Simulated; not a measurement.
# NbAs2: a trial structure relaxed, part 2 of 2

Where does NbAs2 go from the start given, Hg2Rh type (P4/mmm, No. 123)?

DFT PBE, scalar-relativistic, plane waves, PAW.

**4. Full relaxation**

File input.yaml:

```yaml
crystal:
  lattice:
    - [4.3188802205, 0.0, 0.0]
    - [0.0, 4.3188802205, 0.0]
    - [0.0, 0.0, 3.2764412667]
  atoms:
    - { symbol: Nb, position: [0.0, 0.0, 0.0] }
    - { symbol: As, position: [0.0, 0.5, 0.5] }
    - { symbol: As, position: [0.5, 0.0, 0.5] }
basis:
  ecutwfc: 420
kpoints:
  mp_grid: { grid: [12, 12, 14] }
hamiltonian:
  xc: pbe
scf:
  occupations: { method: gaussian, width: 0.1 }
output:
  forces: true
  stress: true
  eigenvalues: true
relax:
  adjacent_minimum: "off"
  f_tol: 0.01
  max_steps: 80
  cell: { stress_tol: 0.05 }
```

Launch:

```sh
dft run input.yaml --threads 1 --pin off --max-ram 2560MiB --backend cpu --events-out ev --progress --plain --runs-dir out
```

Output:

```text
Warning: RAYON_NUM_THREADS=1 ignored (pool sized by the plan → 1); use --threads N
Engine: dft, aarch64-unknown-linux-gnu
Pseudopotentials: kind: paw
Pseudopotential: Nb, paw, valence charge 13, recommended cutoff 420 eV (normal), Nb.paw
Pseudopotential: As, paw, valence charge 15, recommended cutoff 420 eV (normal), As.paw
Functional definition: PBE
  parameter kappa = 0.804
  parameter beta = 0.06672455060314922
  exchange = pbe_x(kappa = kappa, mu = beta*pi^2/3)
  correlation = pbe_c(beta = beta)
Crystal: 3 atoms, lattice volume = 61.115 Å³
Basis set: ecut = 420 eV, 1195 PW (Γ), exchange–correlation on 60×60×48 points (8 copies of the dense FFT grid, shifted against one another)
Bands: 26, of which v1, the nominal top of the filled ones, is band 22 counted from 1 (21 counted from 0)
Symmetry: 16 space group operations
Space group: P4/mmm (ITA 123), of the structure as read, at distance tolerance 3.9e-5 Å
k-points: 224 of 2016
Non-local potential: Nb, projectors of the file, l = 0: 3, l = 1: 2, l = 2: 2, l = 3: 1
Non-local potential: As, projectors of the file, l = 0: 2, l = 1: 2, l = 2: 3, l = 3: 1
PAW form: soft (Blöchl's): semilocal exchange-correlation on the pseudo side does not see the compensation charge
PAW one-centre angular grid: Nb, 590 points (default); XC on 64 Gauss nodes
PAW one-centre angular grid: As, 590 points (default); XC on 64 Gauss nodes
Initial density: superposition of atomic densities (neutral atoms: chi_scale 0, normalization atom), corrected by the library's trained network
Initial wavefunctions: pseudopotential atomic-orbital guess
Functional: x = pbe(κ = 0.804, μ = 0.2195149727645171), c = pbe(β = 0.06672455060314922)
SCF iter   1: F=—  HF=-14264.531255 eV  |F-HF|=—  |Δ(HF+E_count)|=         —  Δρ=3.97e-3  dr2=4.20e-3  ethr=1.77e-3  ⟨swp⟩=5.7  Hψ=24312  notcnv=0
preconditioner: auto → LDOS  [metal: Δε(μ)=0.009 eV  Ē_g=6.938 eV  σ=0.100 eV  W_gap=0.05  n_scr=18 (ndim 8)  ℏωp=18.4 eV  f_vac=0.035  D(μ)=2.47/eV (n_scr^D=18)  β→1.0]
SCF iter   2: F=—  HF=-14264.533735 eV  |F-HF|=—  |Δ(HF+E_count)|=   2.48e-3  Δρ=7.68e-4  dr2=2.64e-4  ethr=9.76e-6  ⟨swp⟩=2.4  Hψ=10978  notcnv=0
SCF iter   3: F=—  HF=-14264.533830 eV  |F-HF|=—  |Δ(HF+E_count)|=   9.58e-5  Δρ=2.55e-4  dr2=5.07e-5  ethr=6.15e-7  ⟨swp⟩=2.0  Hψ=10631  notcnv=0
SCF iter   4: F=—  HF=-14264.533857 eV  |F-HF|=—  |Δ(HF+E_count)|=   2.66e-5  Δρ=9.31e-5  dr2=5.79e-6  ethr=1.18e-7  ⟨swp⟩=2.0  Hψ=10411  notcnv=0
SCF iter   5: F=—  HF=-14264.533855 eV  |F-HF|=—  |Δ(HF+E_count)|=   1.86e-6  Δρ=3.32e-5  dr2=5.54e-7  ethr=1.35e-8  ⟨swp⟩=2.0  Hψ=10372  notcnv=0
SCF iter   6: F=-14264.533855 eV  HF=-14264.533855 eV  |F-HF|=3.41e-8  |Δ(HF+E_count)|=   1.37e-7  Δρ=8.63e-6  dr2=4.52e-8  ethr=2.33e-10  ⟨swp⟩=5.6  Hψ=21173  notcnv=0
SCF 1 converged in 6 iterations: F = -14264.533855 eV  dr2 = 4.52e-8
relax step   1: F+E_penalty+E_count = -14264.53385534 eV  Δ(F+E_penalty+E_count) = +0.000e0 eV  max|allowed force component| = 3.944e-30 eV/Å  Δτ_max = 0.0000 Å  P = -0.202 GPa  Ω = 61.115 Å³  (6 SCF iters, dr2 threshold 1.00e-7 eV, accepted)
Crystal: 3 atoms, lattice volume = 60.830 Å³
Basis set: ecut = 420 eV, 1155 PW (Γ), exchange–correlation on 60×60×48 points (8 copies of the dense FFT grid, shifted against one another)
Initial density: handed on by an earlier stage of this run
Initial wavefunctions: those handed on with the density
iter 1 solved again at ethr=1.27e-5 eV; its pass at ethr=3.10e-3 eV (dr2=5.48e-3 eV) is discarded
SCF iter   1: F=—  HF=-14264.539994 eV  |F-HF|=—  |Δ(HF+E_count)|=         —  Δρ=2.32e-3  dr2=4.62e-3  ethr=1.27e-5  ⟨swp⟩=1.5  Hψ=29423  notcnv=0
preconditioner: auto → LDOS  [metal: Δε(μ)=0.008 eV  Ē_g=6.967 eV  σ=0.100 eV  W_gap=0.04  n_scr=18 (ndim 8)  ℏωp=18.4 eV  f_vac=0.027  D(μ)=2.21/eV (n_scr^D=18)  β→1.0]
SCF iter   2: F=—  HF=-14264.539148 eV  |F-HF|=—  |Δ(HF+E_count)|=   8.46e-4  Δρ=8.86e-4  dr2=3.80e-4  ethr=1.08e-5  ⟨swp⟩=2.0  Hψ=7517  notcnv=0
SCF iter   3: F=—  HF=-14264.539058 eV  |F-HF|=—  |Δ(HF+E_count)|=   8.99e-5  Δρ=2.28e-4  dr2=3.41e-5  ethr=8.84e-7  ⟨swp⟩=2.0  Hψ=10587  notcnv=0
SCF iter   4: F=—  HF=-14264.539082 eV  |F-HF|=—  |Δ(HF+E_count)|=   2.40e-5  Δρ=4.16e-5  dr2=1.15e-6  ethr=7.93e-8  ⟨swp⟩=2.9  Hψ=10935  notcnv=0
SCF iter   5: F=-14264.539082 eV  HF=-14264.539082 eV  |F-HF|=1.74e-7  |Δ(HF+E_count)|=   2.44e-7  Δρ=1.61e-5  dr2=1.90e-7  ethr=6.98e-10  ⟨swp⟩=5.9  Hψ=25880  notcnv=0
SCF 2 converged in 5 iterations: F = -14264.539082 eV  dr2 = 1.90e-7
relax step   2: F+E_penalty+E_count = -14264.53908152 eV  Δ(F+E_penalty+E_count) = -5.226e-3 eV  max|allowed force component| = 4.273e-30 eV/Å  Δτ_max = 0.0000 Å  P = +0.076 GPa  Ω = 60.830 Å³  energy of the carried Pulay correction = +3.961e-5 eV  (5 SCF iters, dr2 threshold 3.00e-7 eV, accepted)
Crystal: 3 atoms, lattice volume = 60.909 Å³
iter 1 solved again at ethr=6.85e-7 eV; its pass at ethr=3.10e-3 eV (dr2=2.94e-4 eV) is discarded
SCF iter   1: F=—  HF=-14264.539137 eV  |F-HF|=—  |Δ(HF+E_count)|=         —  Δρ=4.79e-4  dr2=3.04e-4  ethr=6.85e-7  ⟨swp⟩=2.3  Hψ=27409  notcnv=0
preconditioner: auto → LDOS  [metal: Δε(μ)=0.009 eV  Ē_g=6.952 eV  σ=0.100 eV  W_gap=0.05  n_scr=18 (ndim 8)  ℏωp=18.4 eV  f_vac=0.028  D(μ)=2.14/eV (n_scr^D=18)  β→1.0]
SCF iter   2: F=—  HF=-14264.539086 eV  |F-HF|=—  |Δ(HF+E_count)|=   5.11e-5  Δρ=1.95e-4  dr2=2.41e-5  ethr=6.85e-7  ⟨swp⟩=2.0  Hψ=7458  notcnv=0
SCF iter   3: F=—  HF=-14264.539112 eV  |F-HF|=—  |Δ(HF+E_count)|=   2.63e-5  Δρ=4.26e-5  dr2=1.75e-6  ethr=5.60e-8  ⟨swp⟩=2.1  Hψ=10482  notcnv=0
SCF iter   4: F=-14264.539112 eV  HF=-14264.539112 eV  |F-HF|=1.08e-7  |Δ(HF+E_count)|=   4.46e-7  Δρ=9.14e-6  dr2=6.30e-8  ethr=2.34e-10  ⟨swp⟩=3.2  Hψ=25716  notcnv=0
SCF 3 converged in 4 iterations: F = -14264.539112 eV  dr2 = 6.30e-8
relax step   3: F+E_penalty+E_count = -14264.53911172 eV  Δ(F+E_penalty+E_count) = -3.019e-5 eV  max|allowed force component| = 8.677e-30 eV/Å  Δτ_max = 0.0000 Å  P = -0.101 GPa  Ω = 60.909 Å³  energy of the carried Pulay correction = +2.765e-5 eV  (4 SCF iters, dr2 threshold 1.01e-7 eV, accepted)
Crystal: 3 atoms, lattice volume = 60.854 Å³
iter 1 solved again at ethr=7.87e-8 eV; its pass at ethr=3.10e-3 eV (dr2=3.38e-5 eV) is discarded
SCF iter   1: F=—  HF=-14264.539121 eV  |F-HF|=—  |Δ(HF+E_count)|=         —  Δρ=1.51e-4  dr2=3.49e-5  ethr=7.87e-8  ⟨swp⟩=2.0  Hψ=27300  notcnv=0
preconditioner: auto → LDOS  [metal: Δε(μ)=0.011 eV  Ē_g=6.954 eV  σ=0.100 eV  W_gap=0.06  n_scr=18 (ndim 8)  ℏωp=18.4 eV  f_vac=0.028  D(μ)=2.16/eV (n_scr^D=18)  β→1.0]
SCF iter   2: F=—  HF=-14264.539147 eV  |F-HF|=—  |Δ(HF+E_count)|=   2.55e-5  Δρ=6.04e-5  dr2=2.88e-6  ethr=7.87e-8  ⟨swp⟩=2.0  Hψ=7433  notcnv=0
SCF iter   3: F=—  HF=-14264.539146 eV  |F-HF|=—  |Δ(HF+E_count)|=   5.11e-7  Δρ=1.22e-5  dr2=1.71e-7  ethr=6.70e-9  ⟨swp⟩=2.0  Hψ=10418  notcnv=0
SCF iter   4: F=-14264.539146 eV  HF=-14264.539146 eV  |F-HF|=1.03e-8  |Δ(HF+E_count)|=   5.53e-8  Δρ=3.02e-6  dr2=8.30e-9  ethr=1.39e-10  ⟨swp⟩=4.2  Hψ=21358  notcnv=0
SCF 4 converged in 4 iterations: F = -14264.539146 eV  dr2 = 8.30e-9
relax step   4: F+E_penalty+E_count = -14264.53914631 eV  Δ(F+E_penalty+E_count) = -3.460e-5 eV  max|allowed force component| = 2.498e-30 eV/Å  Δτ_max = 0.0000 Å  P = +0.006 GPa  Ω = 60.854 Å³  energy of the carried Pulay correction = +3.585e-5 eV  (4 SCF iters, dr2 threshold 5.96e-8 eV, accepted)
Initial wavefunctions: pseudopotential atomic-orbital guess (no wavefunctions were taken with the density)
iter 1 solved again at ethr=1.53e-8 eV; its pass at ethr=3.10e-3 eV (dr2=6.58e-6 eV) is discarded
SCF iter   1: F=—  HF=-14264.539086 eV  |F-HF|=—  |Δ(HF+E_count)|=         —  Δρ=2.74e-5  dr2=4.19e-8  ethr=1.53e-8  ⟨swp⟩=3.9  Hψ=43036  notcnv=0
preconditioner: auto → LDOS  [metal: Δε(μ)=0.011 eV  Ē_g=6.955 eV  σ=0.100 eV  W_gap=0.06  n_scr=18 (ndim 8)  ℏωp=18.4 eV  f_vac=0.028  D(μ)=2.16/eV (n_scr^D=18)  β→1.0]
SCF iter   2: F=—  HF=-14264.539119 eV  |F-HF|=—  |Δ(HF+E_count)|=   3.33e-5  Δρ=5.06e-6  dr2=1.38e-8  ethr=9.73e-11  ⟨swp⟩=2.0  Hψ=10673  notcnv=0
SCF iter   3: F=—  HF=-14264.539119 eV  |F-HF|=—  |Δ(HF+E_count)|=   2.31e-8  Δρ=1.82e-6  dr2=6.86e-10  ethr=3.20e-11  ⟨swp⟩=2.0  Hψ=10475  notcnv=0
SCF iter   4: F=—  HF=-14264.539119 eV  |F-HF|=—  |Δ(HF+E_count)|=   7.37e-9  Δρ=3.86e-7  dr2=7.04e-11  ethr=1.59e-12  ⟨swp⟩=2.0  Hψ=10411  notcnv=0
SCF iter   5: F=-14264.539119 eV  HF=-14264.539119 eV  |F-HF|=0.00e0  |Δ(HF+E_count)|=  1.75e-10  Δρ=8.35e-8  dr2=4.42e-12  ethr=1.00e-12  ⟨swp⟩=6.3  Hψ=26119  notcnv=0
SCF 5 converged in 5 iterations: F = -14264.539119 eV  dr2 = 4.42e-12
relax step   5: F+E_penalty+E_count = -14264.53911934 eV  Δ(F+E_penalty+E_count) = +2.698e-5 eV  max|allowed force component| = 3.944e-30 eV/Å  Δτ_max = 0.0000 Å  P = +0.006 GPa  Ω = 60.854 Å³  stress off target by 6.70e-3 GPa  SCF on the basis re-selected at this cell (its energy is not comparable with the rows above)  (5 SCF iters)
basis re-selected at this cell: Δ(F+E_penalty+E_count) = +2.698e-5 eV, ΔP = +0.000 GPa vs the last step (what re-selecting the basis moved, of the pressure what is left beyond the Pulay correction that the steps carried, after the strain that the cell walked since its last selection, with what the two solves' SCF thresholds leave and, on support functions, any second-order correction that the steps lacked; it is no measure of the basis error at this ecutwfc). This SCF's stress stands 6.70e-3 GPa from its target on what of the cell is left free (relax.cell.stress_tol is 5.00e-2 GPa) and its largest allowed force component is 3.94e-30 eV/Å (relax.f_tol is 1.00e-2 eV/Å): within both
SCF converged after 5 iterations
Free energy (F): -14264.539119 eV
Harris-Foulkes:  -14264.539119 eV  (|F-HF|=0.00e0)
Internal energy: -14264.528316 eV  (E = F + TS)
E sigma→0 (E₀):  -14264.533718 eV
Entropy (-TS):   -0.010803 eV (-3.601 meV/atom)
Fermi energy:    12.915941 eV
--- Per-component energies (eV) ---
  E_band       = -537.722943
  E_kinetic    = 600.075062
  E_local      = -4183.274717  (includes V_loc(G=0)·N_el)
  E_nonlocal   = -1220.803838
  E_hartree    = 2140.231538
  E_xc         = -333.917857
  E_vxc        = -371.458368  (∫ρ·V_xc dr)
  E_paw        = -6743.470850  (= ΣΔE_a)
  E_vpaw       = 357.275901  (= ΣTr[D̂ρ^β])
  E_aug_tail   = 0.000023  (compensation charges beyond the density's cutoff)
  E_ewald      = -4523.367678
  E_smearing   = -0.010803  (= −TS)
  E_closure    = 0.000000  (closes the sum)
  Σ components = -14264.539119   (vs F -14264.539119, Δ=0.00e0)
--- Forces (eV/Å), atoms counted from 1 ---
  atom   1  Nb    -0.00000000    -0.00000000     0.00000000
  atom   2  As     0.00000000    -0.00000000     0.00000000
  atom   3  As    -0.00000000    -0.00000000     0.00000000
  max |Σ_I F_I| component: 1.77e-30 eV/Å
--- Stress (GPa, compression-positive) ---
        0.006698       0.000000       0.000000
        0.000000       0.006698       0.000000
        0.000000       0.000000       0.005810
  P = ⅓ Tr σ = 0.0064 GPa (0.064 kbar)
--- Band table (eV; the first three rows and the last of 224) ---
  k-point 0: bands = ["-42.5132", "-22.9726", "-22.9569", "-22.9557", "-22.9101", "-22.9101", "-22.9075", "-22.8411", "-22.8411", "-22.8392", "-22.8198", "-18.6055", "-18.6055", "-18.5408", "-0.5592", "3.0222", "9.0411", "9.0411", "10.2628", "12.6386", "12.9216", "13.1443", "13.1443", "14.8598", "14.8598", "14.9151"]
  k-point 1: bands = ["-42.5123", "-22.9728", "-22.9569", "-22.9556", "-22.9103", "-22.9103", "-22.9075", "-22.8418", "-22.8418", "-22.8389", "-22.8194", "-18.6029", "-18.6029", "-18.5536", "-0.4988", "3.0770", "8.9511", "8.9511", "10.2533", "12.5954", "12.6678", "13.1508", "13.1508", "13.9532", "15.0668", "15.0668"]
  k-point 2: bands = ["-42.5097", "-22.9733", "-22.9568", "-22.9553", "-22.9108", "-22.9108", "-22.9075", "-22.8437", "-22.8437", "-22.8381", "-22.8181", "-18.5957", "-18.5957", "-18.5894", "-0.3228", "3.2389", "8.7138", "8.7138", "10.0216", "12.1836", "12.7271", "12.7522", "13.2167", "13.2167", "15.5998", "15.5998"]
  k-point 223: bands = ["-42.4938", "-22.9626", "-22.9626", "-22.9332", "-22.9332", "-22.9182", "-22.9076", "-22.8475", "-22.8390", "-22.8180", "-22.8180", "-18.7949", "-18.5913", "-18.5913", "2.1438", "2.1438", "8.1297", "8.7776", "9.4618", "9.4618", "11.6380", "13.1242", "13.7467", "14.5751", "14.5751", "16.0931"]
--- Relaxed structure (4 steps of the walk, 4 accepted, 1 SCFs on fresh bases) ---
  F+E_penalty+E_count = -14264.53911934 eV   max|allowed force component| = 3.944e-30 eV/Å   (the final SCF, on the basis selected at the relaxed cell)
  cell:  # Å, volume = 60.8540 Å³
    - [4.274794945878235, 0.0, 0.0]
    - [0.0, 4.274794945878235, 0.0]
    - [0.0, 0.0, 3.33011187835949]
  atoms:
    - { symbol: Nb, position: [-2.518532699281397e-36, 2.75804733638885e-37, 0.0] }
    - { symbol: As, position: [-2.540306757200259e-38, 0.5, 0.5] }
    - { symbol: As, position: [0.5, 2.866917625983147e-37, 0.5] }
```

Run time: 2.5 min. Hardware: 1 thread of Arm Neoverse N1, shared host; peak memory 0.55 GiB.

The steps of the relaxation:

| step | energy from step 1 (eV/cell) | largest force component (eV/Å) | pressure (GPa) | volume (Å³) |
| --- | --- | --- | --- | --- |
| 1 | 0.0000 | 0.0000 | -0.20 | 61.11 |
| 2 | -0.0052 | 0.0000 | 0.08 | 60.83 |
| 3 | -0.0053 | 0.0000 | -0.10 | 60.91 |
| 4 | -0.0053 | 0.0000 | 0.01 | 60.85 |
| 5 | -0.0053 | 0.0000 | 0.01 | 60.85 |

Step 1 is the start. Step 5 repeats the geometry before it on a plane-wave basis chosen anew for that cell, so its energy need not be comparable with the rows above.

|  | before | after | change |
| --- | --- | --- | --- |
| a (Å) | 4.319 | 4.275 | -1.0 % |
| b (Å) | 4.319 | 4.275 | -1.0 % |
| c (Å) | 3.276 | 3.330 | +1.6 % |
| volume (Å³/atom) | 20.37 | 20.28 | -0.4 % |
| shortest distance (Å) | 2.711 | 2.709 | 0.0 % |
| space group (0.01 Å) | P4/mmm | P4/mmm | same |

The run keeps the 16 symmetry operations of the start, so it could not have lowered the symmetry.

**5. Results**

This closing draws on all 2 parts. Changes of volume or cell count from the first structure of part 1.

Formation energies count from the elements, computed with the same settings in runs not shown here.

| quantity | value |
| --- | --- |
| cell | a = 4.275 Å, b = 4.275 Å, c = 3.330 Å, α = 90.00°, β = 90.00°, γ = 90.00° |
| space group | P4/mmm (No. 123) |
| volume | 20.28 Å³/atom |
| gap on the mesh | none (metal) |
| formation energy from the elements | +0.008 eV/atom |

What this shows: The space group stayed P4/mmm, and from the first guess the volume went from 17.81 to 20.28 Å³/atom. Its formation energy is near zero.
